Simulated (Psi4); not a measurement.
# CrCl2 (SMILES [Cl][Cr][Cl]): UHF/aug-cc-pVTZ (density fitting, sweep point 2), part 2 of 2

Psi4 1.11. The steps go on from the part before.

**3. The triplet**

calc.inp

```
memory 1600 MB

molecule m {
  0 3
  Cr     0.000530     0.000300     0.000020
  Cl    -0.015450    -0.019270     2.075180
  Cl     0.014920     0.018970    -2.075210
  units angstrom
  symmetry c1
}

set {
  basis     aug-cc-pVTZ
  reference uhf
  puream    true
  scf_type  df
  maxiter   150
}

energy_value, wavefunction = energy('scf', return_wfn=True)
print_variables()
```

Command:

```console
$ psi4 -n 1 calc.inp calc.out
```

calc.out:

```text
Psi4 1.11 release

   => Loading Basis Set <=

    Name: AUG-CC-PVTZ
    Role: ORBITAL
    Keyword: BASIS

         ---------------------------------------------------------
                                   SCF
                              UHF Reference
                        1 Threads,   1525 MiB Core
         ---------------------------------------------------------

  ==> Geometry <==

    Molecular point group: c1
    Full point group: Cs

    Geometry (in Angstrom), charge = 0, multiplicity = 3:

       Center              X                  Y                   Z               Mass
    ------------   -----------------  -----------------  -----------------  -----------------
         CR          -0.000524209607     0.000020084341    -0.000000000000    51.940506230000
         CL           0.023024189952     2.075200279836     0.000000000000    34.968852682000
         CL          -0.022245562394    -2.075230111837    -0.000000000000    34.968852682000

  Running in c1 symmetry.

  Rotational constants: A = 677258.45198  B =      0.05596  C =      0.05596 [cm^-1]
  Rotational constants: A = 20303697602.12024  B =   1677.75244  C =   1677.75230 [MHz]
  Nuclear repulsion =  244.911678831244728

  Charge       = 0
  Multiplicity = 3
  Electrons    = 58
  Nalpha       = 30
  Nbeta        = 28

  ==> Algorithm <==

  SCF Algorithm Type is DF.
  DIIS enabled.
  MOM disabled.
  Fractional occupation disabled.
  Guess Type is SAD.
  Energy threshold   = 1.00e-06
  Density threshold  = 1.00e-06
  Integral threshold = 1.00e-12

  ==> Primary Basis <==

  Basis Set: AUG-CC-PVTZ
    Blend: AUG-CC-PVTZ
    Number of shells: 57
    Number of basis functions: 193
    Number of Cartesian functions: 237
    Spherical Harmonics?: true
    Max angular momentum: 4

   => Loading Basis Set <=

    Name: (AUG-CC-PVTZ AUX)
    Role: JKFIT
    Keyword: DF_BASIS_SCF

  ==> Integral Setup <==

  DFHelper Memory: AOs need 0.167 GiB; user supplied 1.118 GiB.
  SCF_SUBTYPE=INCORE selected. In-core MEM_DF algorithm will be used.
  Using in-core AOs.

  ==> MemDFJK: Density-Fitted J/K Matrices <==

    J tasked:                   Yes
    K tasked:                   Yes
    wK tasked:                   No
    Memory [MiB]:              1144
    Algorithm:                 Core
    Schwarz Cutoff:           1E-12
    Mask sparsity (%):       0.2846
    Fitting Condition:        1E-10

   => Auxiliary Basis Set <=

  Basis Set: (AUG-CC-PVTZ AUX)
    Blend: AUG-CC-PVTZ-JKFIT + DEF2-UNIVERSAL-JKFIT
    Number of shells: 142
    Number of basis functions: 556
    Number of Cartesian functions: 737
    Spherical Harmonics?: true
    Max angular momentum: 6

  Minimum eigenvalue in the overlap matrix is 5.1317033814E-05.
  Reciprocal condition number of the overlap matrix is 7.8634755435E-06.
    Using symmetric orthogonalization.

  ==> Pre-Iterations <==

  SCF Guess: Superposition of Atomic Densities via on-the-fly atomic UHF (no occupation information).

   -------------------------
    Irrep   Nso     Nmo
   -------------------------
     A        193     193
   -------------------------
    Total     193     193
   -------------------------

  ==> Iterations <==

                           Total Energy        Delta E     RMS |[F,P]|

   @DF-UHF iter SAD: -1961.21942237087774   -1.96122e+03   0.00000e+00
   @DF-UHF iter   1: -1961.98626611532632   -7.66844e-01   5.55526e-03 ADIIS/DIIS
   @DF-UHF iter   2: -1961.94201164872766    4.42545e-02   6.17675e-03 ADIIS/DIIS
   @DF-UHF iter   3: -1962.37617459703529   -4.34163e-01   4.88780e-04 ADIIS/DIIS
   @DF-UHF iter   4: -1962.38849164784051   -1.23171e-02   2.03694e-04 ADIIS/DIIS
   @DF-UHF iter   5: -1962.39148794594189   -2.99630e-03   1.34245e-04 ADIIS/DIIS
   @DF-UHF iter   6: -1962.39353272290646   -2.04478e-03   1.30124e-04 ADIIS/DIIS
   @DF-UHF iter   7: -1962.39480540975046   -1.27269e-03   1.30107e-04 ADIIS/DIIS
   @DF-UHF iter   8: -1962.39541162385899   -6.06214e-04   1.30096e-04 ADIIS/DIIS
   @DF-UHF iter   9: -1962.39850258009119   -3.09096e-03   1.29683e-04 ADIIS/DIIS
   @DF-UHF iter  10: -1962.39928201285875   -7.79433e-04   1.33802e-04 ADIIS/DIIS
   @DF-UHF iter  11: -1962.39765433734215    1.62768e-03   1.38130e-04 ADIIS/DIIS
   @DF-UHF iter  12: -1962.40986235487389   -1.22080e-02   1.54011e-04 ADIIS/DIIS
   @DF-UHF iter  13: -1962.41290606525718   -3.04371e-03   2.09023e-04 ADIIS/DIIS
   @DF-UHF iter  14: -1962.41159437731085    1.31169e-03   1.29971e-04 ADIIS/DIIS
   @DF-UHF iter  15: -1962.41694396923504   -5.34959e-03   8.24759e-05 DIIS
   @DF-UHF iter  16: -1962.41809743276076   -1.15346e-03   6.21380e-05 DIIS
   @DF-UHF iter  17: -1962.41817986503884   -8.24323e-05   2.52948e-05 DIIS
   @DF-UHF iter  18: -1962.41803331850633    1.46547e-04   9.78107e-05 DIIS
   @DF-UHF iter  19: -1962.41809747344792   -6.41549e-05   6.49894e-05 DIIS
   @DF-UHF iter  20: -1962.41814447906540   -4.70056e-05   2.27482e-05 DIIS
   @DF-UHF iter  21: -1962.41813513806574    9.34100e-06   4.01505e-05 DIIS
   @DF-UHF iter  22: -1962.41817456710078   -3.94290e-05   1.16540e-05 DIIS
   @DF-UHF iter  23: -1962.41819871324788   -2.41461e-05   7.98074e-06 DIIS
   @DF-UHF iter  24: -1962.41821170169851   -1.29885e-05   6.44888e-06 DIIS
   @DF-UHF iter  25: -1962.41822048110635   -8.77941e-06   4.71061e-06 DIIS
   @DF-UHF iter  26: -1962.41822553420093   -5.05309e-06   4.29952e-06 DIIS
   @DF-UHF iter  27: -1962.41823075200023   -5.21780e-06   4.03255e-06 DIIS
   @DF-UHF iter  28: -1962.41823441681800   -3.66482e-06   3.92383e-06 DIIS
   @DF-UHF iter  29: -1962.41823971256599   -5.29575e-06   3.81100e-06 DIIS
   @DF-UHF iter  30: -1962.41825814331992   -1.84308e-05   3.41343e-06 DIIS
   @DF-UHF iter  31: -1962.41829748245050   -3.93391e-05   3.13886e-06 DIIS
   @DF-UHF iter  32: -1962.41829796287516   -4.80425e-07   2.89883e-06 DIIS
   @DF-UHF iter  33: -1962.41832643030648   -2.84674e-05   6.48409e-06 DIIS
   @DF-UHF iter  34: -1962.41832677140974   -3.41103e-07   5.82830e-06 DIIS
   @DF-UHF iter  35: -1962.41832654404357    2.27366e-07   5.85884e-06 DIIS
   @DF-UHF iter  36: -1962.41832708371794   -5.39674e-07   6.65254e-06 DIIS
   @DF-UHF iter  37: -1962.41832858061753   -1.49690e-06   6.79909e-06 DIIS
   @DF-UHF iter  38: -1962.41832984867528   -1.26806e-06   4.99303e-06 DIIS
   @DF-UHF iter  39: -1962.41833093387118   -1.08520e-06   3.00747e-06 DIIS
   @DF-UHF iter  40: -1962.41833176338150   -8.29510e-07   2.33556e-06 DIIS
   @DF-UHF iter  41: -1962.41833195011986   -1.86738e-07   9.52230e-07 DIIS
  Energy and wave function converged.

  ==> Post-Iterations <==

   @Spin Contamination Metric:   1.117273486E-02
   @S^2 Expected:                2.000000000E+00
   @S^2 Observed:                2.011172735E+00
   @S   Expected:                1.000000000E+00
   @S   Observed:                1.000000000E+00

    Orbital Energies [Eh]
    ---------------------

    Alpha Occupied:

       1A   -220.615142     2A   -104.807074     3A   -104.807070
       4A    -26.490843     5A    -22.434019     6A    -22.410706
       7A    -22.407958     8A    -10.535700     9A    -10.535695
      10A     -8.001999    11A     -8.001993    12A     -8.001445
      13A     -8.001439    14A     -8.000859    15A     -8.000854
      16A     -3.599817    17A     -2.418909    18A     -2.352207
      19A     -2.341837    20A     -1.078484    21A     -1.059375
      22A     -0.623079    23A     -0.614855    24A     -0.519161
      25A     -0.480686    26A     -0.472828    27A     -0.471410
      28A     -0.462279    29A     -0.458539    30A     -0.427456

    Alpha Virtual:

      31A      0.011473    32A      0.024779    33A      0.025299
      34A      0.030916    35A      0.053215    36A      0.073138
      37A      0.073384    38A      0.075402    39A      0.075696
      40A      0.079803    41A      0.082216    42A      0.082474
      43A      0.110998    44A      0.123287    45A      0.126388
      46A      0.148608    47A      0.163774    48A      0.163887
      49A      0.206359    50A      0.207822    51A      0.211533
      52A      0.213697    53A      0.215633    54A      0.222115
      55A      0.255400    56A      0.300090    57A      0.306807
      58A      0.311896    59A      0.321822    60A      0.342532
      61A      0.342568    62A      0.350675    63A      0.402629
      64A      0.426487    65A      0.426866    66A      0.466163
      67A      0.469214    68A      0.471519    69A      0.484219
      70A      0.514740    71A      0.537343    72A      0.572669
      73A      0.624292    74A      0.624398    75A      0.683048
      76A      0.684656    77A      0.723440    78A      0.723808
      79A      0.757862    80A      0.762803    81A      0.763479
      82A      0.806893    83A      0.826396    84A      0.841710
      85A      0.845862    86A      0.861898    87A      0.908109
      88A      0.931220    89A      0.944125    90A      0.944518
      91A      0.960247    92A      1.004394    93A      1.004873
      94A      1.005539    95A      1.016906    96A      1.029324
      97A      1.039200    98A      1.133526    99A      1.159697
     100A      1.179151   101A      1.179157   102A      1.190720
     103A      1.228807   104A      1.228814   105A      1.306700
     106A      1.307165   107A      1.308337   108A      1.312876
     109A      1.395522   110A      1.469506   111A      1.480715
     112A      1.519936   113A      1.521055   114A      1.629181
     115A      1.630308   116A      1.804266   117A      1.815668
     118A      1.859095   119A      1.960131   120A      1.960528
     121A      2.011481   122A      2.016686   123A      2.100316
     124A      2.174717   125A      2.198456   126A      2.334028
     127A      2.339803   128A      2.340889   129A      2.384534
     130A      2.384594   131A      2.427395   132A      2.492286
     133A      2.494698   134A      2.544010   135A      2.544148
     136A      2.588735   137A      2.597308   138A      2.599622
     139A      2.601448   140A      2.647977   141A      2.686623
     142A      2.688140   143A      2.698979   144A      2.701055
     145A      2.705520   146A      2.708770   147A      2.722318
     148A      2.879806   149A      2.955634   150A      2.959645
     151A      3.078634   152A      3.078635   153A      3.092155
     154A      3.092157   155A      3.115268   156A      3.118719
     157A      3.137751   158A      3.138394   159A      3.148629
     160A      3.234086   161A      3.234292   162A      3.302192
     163A      3.362428   164A      3.363276   165A      3.450133
     166A      3.696050   167A      3.712463   168A      3.721314
     169A      3.758063   170A      3.992594   171A      4.122572
     172A      4.191012   173A      4.233142   174A      5.293963
     175A      6.599385   176A      6.602530   177A      6.609209
     178A      6.615434   179A      6.666456   180A      6.722151
     181A      6.766924   182A      6.821898   183A      7.011263
     184A      7.011305   185A      7.011704   186A      7.011801
     187A      7.114449   188A      7.129691   189A      7.280870
     190A      7.441739   191A      7.452332   192A      7.766924
     193A      8.424159

    Beta Occupied:

       1A   -220.614096     2A   -104.807224     3A   -104.807220
       4A    -26.444928     5A    -22.373971     6A    -22.373382
       7A    -22.369554     8A    -10.535883     9A    -10.535878
      10A     -8.002837    11A     -8.002831    12A     -8.001785
      13A     -8.001780    14A     -8.000371    15A     -8.000366
      16A     -3.452100    17A     -2.209334    18A     -2.204730
      19A     -2.167276    20A     -1.075986    21A     -1.058317
      22A     -0.537447    23A     -0.480670    24A     -0.473037
      25A     -0.469290    26A     -0.463503    27A     -0.461009
      28A     -0.456056

    Beta Virtual:

      29A      0.002478    30A      0.025184    31A      0.025887
      32A      0.030977    33A      0.042110    34A      0.069864
      35A      0.073540    36A      0.075410    37A      0.075707
      38A      0.080056    39A      0.087232    40A      0.090858
      41A      0.111484    42A      0.136124    43A      0.148756
      44A      0.153387    45A      0.163387    46A      0.164103
      47A      0.164264    48A      0.171305    49A      0.213845
      50A      0.217426    51A      0.223431    52A      0.225277
      53A      0.231038    54A      0.260621    55A      0.299543
      56A      0.308376    57A      0.315720    58A      0.335628
      59A      0.343877    60A      0.344346    61A      0.358036
      62A      0.361863    63A      0.403923    64A      0.427823
      65A      0.427946    66A      0.471821    67A      0.472040
      68A      0.473488    69A      0.496997    70A      0.540933
      71A      0.546095    72A      0.600447    73A      0.631103
      74A      0.631341    75A      0.685088    76A      0.685646
      77A      0.737123    78A      0.744998    79A      0.768378
      80A      0.768989    81A      0.773858    82A      0.829071
      83A      0.832025    84A      0.849437    85A      0.851441
      86A      0.864935    87A      0.919192    88A      0.946206
      89A      0.946472    90A      0.947942    91A      0.963391
      92A      1.008068    93A      1.013362    94A      1.032245
      95A      1.036376    96A      1.043083    97A      1.057445
      98A      1.153434    99A      1.180073   100A      1.180074
     101A      1.201039   102A      1.206179   103A      1.229833
     104A      1.229835   105A      1.309940   106A      1.313503
     107A      1.314623   108A      1.315516   109A      1.398039
     110A      1.483887   111A      1.516352   112A      1.521037
     113A      1.521910   114A      1.634927   115A      1.636619
     116A      1.821328   117A      1.821542   118A      1.876782
     119A      1.992348   120A      1.993303   121A      2.051273
     122A      2.065918   123A      2.120127   124A      2.227033
     125A      2.232421   126A      2.347960   127A      2.351732
     128A      2.352151   129A      2.396885   130A      2.396980
     131A      2.462442   132A      2.498225   133A      2.499476
     134A      2.545456   135A      2.545536   136A      2.605105
     137A      2.608602   138A      2.625951   139A      2.630288
     140A      2.657186   141A      2.687384   142A      2.690595
     143A      2.700509   144A      2.703789   145A      2.714220
     146A      2.715822   147A      2.727252   148A      2.892206
     149A      2.959468   150A      2.961670   151A      3.079593
     152A      3.079594   153A      3.093086   154A      3.093087
     155A      3.125759   156A      3.128520   157A      3.138481
     158A      3.138951   159A      3.162588   160A      3.234306
     161A      3.234401   162A      3.308766   163A      3.363704
     164A      3.365711   165A      3.477434   166A      3.717686
     167A      3.723508   168A      3.752155   169A      3.820865
     170A      4.030975   171A      4.215113   172A      4.232138
     173A      4.261916   174A      5.339780   175A      6.658977
     176A      6.662243   177A      6.667406   178A      6.698605
     179A      6.723035   180A      6.833818   181A      6.847537
     182A      6.874272   183A      7.039594   184A      7.039644
     185A      7.053307   186A      7.053326   187A      7.168968
     188A      7.177320   189A      7.389719   190A      7.491985
     191A      7.509818   192A      7.817852   193A      8.458378

    Final Occupation by Irrep:
              A
    DOCC [    28 ]
    SOCC [     2 ]
    NA   [    30 ]
    NB   [    28 ]

  @DF-UHF Final Energy: -1962.41833195011986

   => Energetics <=

    Nuclear Repulsion Energy =            244.9116788312447284
    One-Electron Energy =               -3195.8445583338534561
    Two-Electron Energy =                 988.5145475524886933
    Total Energy =                      -1962.4183319501198639

  UHF NO Occupations:
  HONO-2 :   28  A 1.9976406
  HONO-1 :   29  A 1.0000000
  HONO-0 :   30  A 1.0000000
  LUNO+0 :   31  A 0.0023594
  LUNO+1 :   32  A 0.0008457
  LUNO+2 :   33  A 0.0004366
  LUNO+3 :   34  A 0.0004084

Computation Completed

Properties will be evaluated at   0.000000,   0.000000,   0.000000 [a0]

Properties computed using the SCF density matrix

 Multipole Moments:

 ------------------------------------------------------------------------------------
     Multipole            Electronic (a.u.)      Nuclear  (a.u.)        Total (a.u.)
 ------------------------------------------------------------------------------------

 L = 1.  Multiply by 2.5417464519 to convert [e a0] to [Debye]
 Dipole X            :         -0.0027897            0.0012390           -0.0015507
 Dipole Y            :          0.0001724           -0.0000475            0.0001249
 Dipole Z            :          0.0000115            0.0000000            0.0000115
 Magnitude           :                                                    0.0015558

 ------------------------------------------------------------------------------------

	total time  =         17 seconds =       0.28 minutes

  Variable Map:
  ----------------------------------------------------------------------------
  "CURRENT ENERGY"           =>   -1962.418331950120
  "CURRENT REFERENCE ENERGY" =>   -1962.418331950120
  "DD SOLVATION ENERGY"      =>       0.000000000000
  "HF KINETIC ENERGY"        =>    1963.016468809454
  "HF POTENTIAL ENERGY"      =>   -3925.434800759574
  "HF TOTAL ENERGY"          =>   -1962.418331950120
  "HF VIRIAL RATIO"          =>       1.999695297075
  "NUCLEAR REPULSION ENERGY" =>     244.911678831245
  "ONE-ELECTRON ENERGY"      =>   -3195.844558333853
  "PCM POLARIZATION ENERGY"  =>       0.000000000000
  "PE ENERGY"                =>       0.000000000000
  "SCF ITERATION ENERGY"     =>   -1962.418331950120
  "SCF ITERATIONS"           =>      41.000000000000
  "SCF TOTAL ENERGY"         =>   -1962.418331950120
  "TWO-ELECTRON ENERGY"      =>     988.514547552489

  Array Variable Map:
  ----------------------------------------------------------------------------
  "CURRENT DIPOLE"           =>      -0.001550688090 ... 0.000011523019 1 by 3
  "SCF DIPOLE"               =>      -0.001550688090 ... 0.000011523019 1 by 3
  "SCF TOTAL ENERGIES"       =>   -1961.219422370878 ... -1962.418331950120 1 by 42

    Psi4 run time: 0:00:17.75
```

Wall time 19 s (1 thread of Intel Xeon 6975P-C (Granite Rapids), shared host); peak memory 0.87 GiB.

**4. Summary of results**

This closing draws on all 2 parts.

At UHF/aug-cc-pVTZ (density fitting, sweep point 2):

| quantity | value |
| --- | --- |
| quintet: total energy | -1962.52055 Eh |
| quintet: dipole moment | 0.00 D |
| quintet: HOMO energy (highest over α and β) | -11.40 eV |
| quintet: LUMO energy (lowest over α and β) | -0.34 eV |
| quintet: ⟨S²⟩ | 6.010 |
| triplet: total energy | -1962.41833 Eh |
| triplet: dipole moment | 0.00 D |
| triplet: HOMO energy (highest over α and β) | -11.63 eV |
| triplet: LUMO energy (lowest over α and β) | 0.07 eV |
| triplet: ⟨S²⟩ | 2.011 |
| vertical energy of the triplet above the quintet | 2.782 eV |

At this shape the triplet lies 2.78 eV (64 kcal/mol) above the quintet.
